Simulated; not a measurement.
# NaH: a trial structure relaxed, part 2 of 2

Where does NaH go from the start given, random cell without symmetry?

DFT PBE, scalar-relativistic, plane waves, PAW.

## Step 3: Coarse relaxation

Contents of input.yaml:

```yaml
crystal:
  lattice:
    - [3.9777373963, 0.0, 0.0]
    - [-1.9888686981, 3.4448216348, 0.0]
    - [0.0, 0.0, 4.8459217035]
  atoms:
    - { symbol: Na, position: [0.3333333333, 0.6666666667, 0.75] }
    - { symbol: Na, position: [0.6666666667, 0.3333333333, 0.25] }
    - { symbol: H, position: [0.3333333333, 0.6666666667, 0.25] }
    - { symbol: H, position: [0.6666666667, 0.3333333333, 0.75] }
basis:
  ecutwfc: 420
kpoints:
  mp_grid: { grid: [6, 6, 4] }
hamiltonian:
  xc: pbe
scf:
  occupations: { method: gaussian, width: 0.1 }
  lower_state_search: "off"
output:
  forces: true
  stress: true
  eigenvalues: true
relax:
  adjacent_minimum: "off"
  f_tol: 0.04
  max_steps: 70
  cell: { stress_tol: 0.4 }
```

Run with:

```console
$ dft run input.yaml --threads 1 --pin off --max-ram 2560MiB --backend cpu --events-out ev --progress --plain --runs-dir out
```

The log of the run, shortened:

```text
Warning: RAYON_NUM_THREADS=1 ignored (pool sized by the plan → 1); use --threads N
[...]
Pseudopotentials: kind: paw
Pseudopotential: Na, paw, valence charge 9, recommended cutoff 420 eV (normal), Na.paw
Pseudopotential: H, paw, valence charge 1, recommended cutoff 420 eV (normal), H.paw
Functional definition: PBE
[...]
Crystal: 4 atoms, lattice volume = 66.402 Å³
Basis set: ecut = 420 eV, 1325 PW (Γ), exchange–correlation on 54×54×72 points (8 copies of the dense FFT grid, shifted against one another)
Bands: 14, of which v1, the nominal top of the filled ones, is band 10 counted from 1 (9 counted from 0)
Symmetry: 24 space group operations
Space group: P63/mmc (ITA 194), of the structure as read, at distance tolerance 4.0e-5 Å
k-points: 21 of 144
[...]
SCF iter   1: F=—  HF=-3005.261116 eV  |F-HF|=—  |Δ(HF+E_count)|=         —  Δρ=9.93e-4  dr2=8.79e-4  ethr=1.77e-3  ⟨swp⟩=4.5  Hψ=1388  notcnv=0
[...]
       -0.000000       0.011231       0.000000
        0.000000       0.000000       0.163954
  P = ⅓ Tr σ = 0.0621 GPa (0.621 kbar)
--- Band table (eV; the first three rows and the last of 21) ---
  k-point 0: bands = ["-50.1872", "-50.1782", "-22.1467", "-22.1114", "-22.1114", "-22.0844", "-22.0844", "-22.0644", "-3.1149", "0.1724", "5.0763", "8.0708", "10.3624", "10.3624"]
[...]
--- Relaxed structure (1 steps of the walk, 1 accepted, 1 SCFs on fresh bases) ---
  F+E_penalty+E_count = -3005.26079517 eV   max|allowed force component| = 1.504e-17 eV/Å   (the final SCF, on the basis selected at the relaxed cell)
  cell:  # Å, volume = 66.4017 Å³
    - [3.977737396312026, -2.8867422162268174e-11, 0.0]
    - [-1.9888686981310133, 3.4448216348040184, 0.0]
    - [0.0, 0.0, 4.8459217035]
  atoms:
    - { symbol: Na, position: [0.33333333333333326, 0.6666666666666665, 0.75] }
    - { symbol: Na, position: [0.6666666666666665, 0.33333333333333326, 0.25] }
    - { symbol: H, position: [0.33333333333333326, 0.6666666666666665, 0.25] }
    - { symbol: H, position: [0.6666666666666665, 0.33333333333333326, 0.75] }
```

Wall time 3.8 s (1 thread of Arm Neoverse N1, shared host); peak memory 0.29 GiB.

Relaxation path:

```csv
step,energy from step 1 (eV/cell),largest force component (eV/Å),pressure (GPa),volume (Å³)
1,0.0000,0.0000,0.06,66.40
2,0.0000,0.0000,0.06,66.40
```

Step 1 is the start. Step 2 repeats the geometry before it on a plane-wave basis chosen anew for that cell, so its energy need not be comparable with the rows above.

|  | before | after | change |
| --- | --- | --- | --- |
| a (Å) | 3.978 | 3.978 | 0.0 % |
| b (Å) | 3.978 | 3.978 | 0.0 % |
| c (Å) | 4.846 | 4.846 | 0.0 % |
| volume (Å³/atom) | 16.60 | 16.60 | 0.0 % |
| shortest distance (Å) | 2.297 | 2.297 | 0.0 % |
| space group (0.01 Å) | P6_3/mmc | P6_3/mmc | same |

Forces and stress were held to the start's 24 operations: a distortion of lower symmetry was not tested.

## Step 4: Full relaxation

Contents of input.yaml:

```yaml
crystal:
  lattice:
    - [3.9777373963, 0.0, 0.0]
    - [-1.9888686982, 3.4448216348, 0.0]
    - [0.0, 0.0, 4.8459217035]
  atoms:
    - { symbol: Na, position: [0.3333333333, 0.6666666667, 0.75] }
    - { symbol: Na, position: [0.6666666667, 0.3333333333, 0.25] }
    - { symbol: H, position: [0.3333333333, 0.6666666667, 0.25] }
    - { symbol: H, position: [0.6666666667, 0.3333333333, 0.75] }
basis:
  ecutwfc: 420
kpoints:
  mp_grid: { grid: [6, 6, 6] }
hamiltonian:
  xc: pbe
scf:
  occupations: { method: gaussian, width: 0.02 }
output:
  forces: true
  stress: true
  eigenvalues: true
relax:
  adjacent_minimum: "off"
  f_tol: 0.01
  max_steps: 80
  cell: { stress_tol: 0.05 }
```

Run with:

```console
$ dft run input.yaml --threads 1 --pin off --max-ram 2560MiB --backend cpu --events-out ev --progress --plain --runs-dir out
```

The log of the run, shortened:

```text
Warning: RAYON_NUM_THREADS=1 ignored (pool sized by the plan → 1); use --threads N
[...]
[... 4 set-up lines as earlier in the session ...]
[...]
Crystal: 4 atoms, lattice volume = 66.402 Å³
Basis set: ecut = 420 eV, 1325 PW (Γ), exchange–correlation on 54×54×72 points (8 copies of the dense FFT grid, shifted against one another)
Bands: 14, of which v1, the nominal top of the filled ones, is band 10 counted from 1 (9 counted from 0)
[... 2 set-up lines as earlier in the session ...]
k-points: 28 of 216
[...]
SCF iter   1: F=—  HF=-3005.261077 eV  |F-HF|=—  |Δ(HF+E_count)|=         —  Δρ=9.83e-4  dr2=8.63e-4  ethr=1.77e-3  ⟨swp⟩=5.5  Hψ=1929  notcnv=0
[...]
        0.000000      -0.012079       0.000000
        0.000000       0.000000       0.005362
  P = ⅓ Tr σ = -0.0063 GPa (-0.063 kbar)
--- Band table (eV; the first three rows and the last of 28) ---
  k-point 0: bands = ["-50.2076", "-50.1989", "-22.1676", "-22.1308", "-22.1308", "-22.1046", "-22.1046", "-22.0866", "-3.1206", "0.1412", "5.0087", "8.0561", "10.3736", "10.3736"]
[...]
--- Relaxed structure (3 steps of the walk, 3 accepted, 1 SCFs on fresh bases) ---
  F+E_penalty+E_count = -3005.26097829 eV   max|allowed force component| = 1.708e-18 eV/Å   (the final SCF, on the basis selected at the relaxed cell)
  cell:  # Å, volume = 66.6275 Å³
    - [3.974484719124785, 2.884381684964573e-11, 0.0]
    - [-1.9872423595873723, 3.442004733700702, 0.0]
    - [0.0, 0.0, 4.870360284691486]
  atoms:
    - { symbol: Na, position: [0.33333333333333326, 0.6666666666666665, 0.75] }
    - { symbol: Na, position: [0.6666666666666666, 0.33333333333333326, 0.25] }
    - { symbol: H, position: [0.33333333333333326, 0.6666666666666665, 0.25] }
    - { symbol: H, position: [0.6666666666666666, 0.33333333333333326, 0.75] }
```

Wall time 8.9 s (1 thread of Arm Neoverse N1, shared host); peak memory 0.3 GiB.

The steps of the relaxation:

| step | E - E(step 1) (eV/cell) | largest force component (eV/Å) | pressure (GPa) | volume (Å³) |
| --- | --- | --- | --- | --- |
| 1 | 0.0000 | 0.0000 | 0.06 | 66.40 |
| 2 | -0.0001 | 0.0000 | 0.00 | 66.60 |
| 3 | -0.0001 | 0.0000 | -0.01 | 66.63 |
| 4 | -0.0002 | 0.0000 | -0.01 | 66.63 |

Step 1 is the start. Step 4 repeats the geometry before it on a plane-wave basis chosen anew for that cell, so its energy need not be comparable with the rows above.

|  | before | after | change |
| --- | --- | --- | --- |
| a (Å) | 3.978 | 3.974 | -0.1 % |
| b (Å) | 3.978 | 3.974 | -0.1 % |
| c (Å) | 4.846 | 4.870 | +0.5 % |
| volume (Å³/atom) | 16.60 | 16.66 | +0.3 % |
| shortest distance (Å) | 2.297 | 2.295 | -0.1 % |
| space group (0.01 Å) | P6_3/mmc | P6_3/mmc | same |

Forces and stress were held to the start's 24 operations: a distortion of lower symmetry was not tested.

## Step 5: Changing settings: ecutwfc 700 eV, dispersion d3bjatm, occupations.method tetrahedron_uncorrected, width left out

Contents of input.yaml:

```yaml
crystal:
  lattice:
    - [3.9744847191, 0.0, 0.0]
    - [-1.9872423596, 3.4420047337, 0.0]
    - [0.0, 0.0, 4.8703602847]
  atoms:
    - { symbol: Na, position: [0.3333333333, 0.6666666667, 0.75] }
    - { symbol: Na, position: [0.6666666667, 0.3333333333, 0.25] }
    - { symbol: H, position: [0.3333333333, 0.6666666667, 0.25] }
    - { symbol: H, position: [0.6666666667, 0.3333333333, 0.75] }
basis:
  ecutwfc: "700 eV"
kpoints:
  mp_grid: { grid: [6, 6, 6] }
hamiltonian:
  xc: pbe
  dispersion: d3bjatm
scf:
  occupations: { method: tetrahedron_uncorrected }
output:
  forces: true
  eigenvalues: true
  stress: true
```

Run with:

```console
$ dft run input.yaml --threads 1 --pin off --max-ram 2560MiB --backend cpu --events-out ev --progress --plain --runs-dir out
```

The log of the run:

```text
Warning: RAYON_NUM_THREADS=1 ignored (pool sized by the plan → 1); use --threads N
[... 9 set-up lines as earlier in the session ...]
Crystal: 4 atoms, lattice volume = 66.627 Å³
Basis set: ecut = 700 eV, 2811 PW (Γ), exchange–correlation on 72×72×90 points (8 copies of the dense FFT grid, shifted against one another)
Bands: 14, of which v1, the nominal top of the filled ones, is band 10 counted from 1 (9 counted from 0)
[... 1 set-up line as earlier in the session ...]
Space group: P63/mmc (ITA 194), of the structure as read, at distance tolerance 4.1e-5 Å
k-points: 28 of 216
[... 8 set-up lines as earlier in the session ...]
SCF iter   1: F=—  HF=-3005.726805 eV  |F-HF|=—  |Δ(HF+E_count)|=         —  Δρ=1.14e-3  dr2=9.09e-4  ethr=1.77e-3  ⟨swp⟩=5.6  Hψ=1967  notcnv=0
preconditioner: auto → none  [insulator: Δε(μ)=3.337 eV  Ē_g=7.747 eV  n_scr=8 (ndim 8)  ℏωp=9.1 eV  f_vac=0.122  ε∞_Penn≈2.4]
SCF iter   2: F=—  HF=-3005.726149 eV  |F-HF|=—  |Δ(HF+E_count)|=   6.56e-4  Δρ=4.18e-4  dr2=6.82e-5  ethr=4.54e-6  ⟨swp⟩=3.2  Hψ=1070  notcnv=0
SCF iter   3: F=—  HF=-3005.726290 eV  |F-HF|=—  |Δ(HF+E_count)|=   1.41e-4  Δρ=1.79e-4  dr2=1.42e-5  ethr=3.41e-7  ⟨swp⟩=2.2  Hψ=609  notcnv=0
SCF iter   4: F=—  HF=-3005.726329 eV  |F-HF|=—  |Δ(HF+E_count)|=   3.86e-5  Δρ=2.62e-5  dr2=4.59e-7  ethr=7.12e-8  ⟨swp⟩=2.5  Hψ=593  notcnv=0
iter 5 did not close the SCF: its close was put off for the readings that it lacked (scf_convergence_deferred on its scf_iter line)
SCF iter   5: F=-3005.726329 eV  HF=-3005.726329 eV  |F-HF|=3.50e-9  |Δ(HF+E_count)|=   2.82e-7  Δρ=6.59e-6  dr2=2.89e-8  ethr=2.30e-9  ⟨swp⟩=2.2  Hψ=734  notcnv=0
SCF iter   6: F=-3005.726329 eV  HF=-3005.726329 eV  |F-HF|=3.00e-10  |Δ(HF+E_count)|=   9.52e-9  Δρ=1.03e-6  dr2=6.30e-10  ethr=1.45e-10  ⟨swp⟩=1.7  Hψ=1375  notcnv=0
SCF 1 converged in 6 iterations: F = -3005.726329 eV  dr2 = 6.30e-10
SCF converged after 6 iterations
Free energy (F): -3005.726329 eV
Harris-Foulkes:  -3005.726329 eV  (|F-HF|=3.00e-10)
Internal energy: -3005.726329 eV  (E = F + TS)
E sigma→0 (E₀):  -3005.726329 eV
Fermi energy:    0.157810 eV
--- Per-component energies (eV) ---
  E_band       = -470.371543
  E_kinetic    = 268.217934
  E_local      = -2810.832970  (includes V_loc(G=0)·N_el)
  E_nonlocal   = 233.128117
  E_hartree    = 1021.694418
  E_xc         = -96.187333
  E_vxc        = -123.679098  (∫ρ·V_xc dr)
  E_paw        = -527.144741  (= ΣΔE_a)
  E_vpaw       = -80.594752  (= ΣTr[D̂ρ^β])
  E_aug_tail   = 0.000017  (compensation charges beyond the density's cutoff)
  E_ewald      = -1094.140929
  E_disp       = -0.460842  (pairwise vdW)
  E_smearing   = -0.000000  (= −TS)
  E_closure    = 0.000000  (closes the sum)
  Σ components = -3005.726329   (vs F -3005.726329, Δ=0.00e0)
--- Forces (eV/Å), atoms counted from 1 ---
  atom   1  Na     0.00000000     0.00000000     0.00000000
  atom   2  Na    -0.00000000     0.00000000    -0.00000000
  atom   3  H      0.00000000    -0.00000000     0.00000000
  atom   4  H     -0.00000000     0.00000000    -0.00000000
  max |Σ_I F_I| component: 2.42e-18 eV/Å
--- Stress (GPa, compression-positive) ---
       -1.074343       0.000000       0.000000
        0.000000      -1.074343       0.000000
        0.000000       0.000000      -1.042965
  P = ⅓ Tr σ = -1.0639 GPa (-10.639 kbar)
--- Band table (eV; the first three rows and the last of 28) ---
  k-point 0: bands = ["-50.2092", "-50.2004", "-22.1695", "-22.1327", "-22.1327", "-22.1065", "-22.1065", "-22.0885", "-3.1201", "0.1412", "5.0089", "8.0558", "10.3736", "10.3736"]
  k-point 1: bands = ["-50.2086", "-50.2010", "-22.1646", "-22.1310", "-22.1310", "-22.1083", "-22.1083", "-22.0944", "-2.9662", "-0.2108", "5.3647", "7.9764", "10.4879", "10.4879"]
  k-point 2: bands = ["-50.2070", "-50.2026", "-22.1508", "-22.1261", "-22.1261", "-22.1130", "-22.1130", "-22.1104", "-2.5197", "-0.9922", "6.1635", "7.6616", "10.8034", "10.8034"]
  k-point 27: bands = ["-50.2042", "-50.2042", "-22.1660", "-22.1660", "-22.1301", "-22.1301", "-22.0958", "-22.0958", "-0.4907", "-0.4907", "4.9608", "4.9608", "5.3735", "5.3735"]
```

Wall time 4.8 s (1 thread of Arm Neoverse N1, shared host); peak memory 0.34 GiB.

```csv
run,ending,energy change,pressure (GPa),gap (eV),force (eV/Å),cycles,time
step 4,converged,0,0.0,3.34,0.00,-,8.9 s
variant,converged,-116.3 meV/atom (σ→0) (offset of the dispersion model),-1.1,3.34,0.00,6,4.8 s
```

Changing the cutoff, dispersion term and smearing moves the energy by -116.3 meV/atom (σ→0 values), and the pressure goes from 0.0 to -1.1 GPa. 

## Step 6: Results

The summary covers parts 1 to 2. Changes of volume or cell count from the first structure of part 1.

Formation energies count from the elements, computed with the same settings in runs not shown here.

```
                          quantity                                                                       value
                              cell  a = 3.974 Å, b = 3.974 Å, c = 4.870 Å, α = 90.00°, β = 90.00°, γ = 120.00°
                       space group                                                          P6_3/mmc (No. 194)
                            volume                                                               16.66 Å³/atom
                   gap on the mesh                                                                     3.34 eV
formation energy from the elements                                                              -0.171 eV/atom
```

In words: The structure ended in another space group than at the start: P1 to P6_3/mmc. With -0.17 eV/atom it lies under the elements, which doesn't yet make it stable against other compounds of them.

The gaps are Kohn-Sham values of a semilocal functional, not quasiparticle or optical gaps. Such gaps usually fall short of the measured ones.
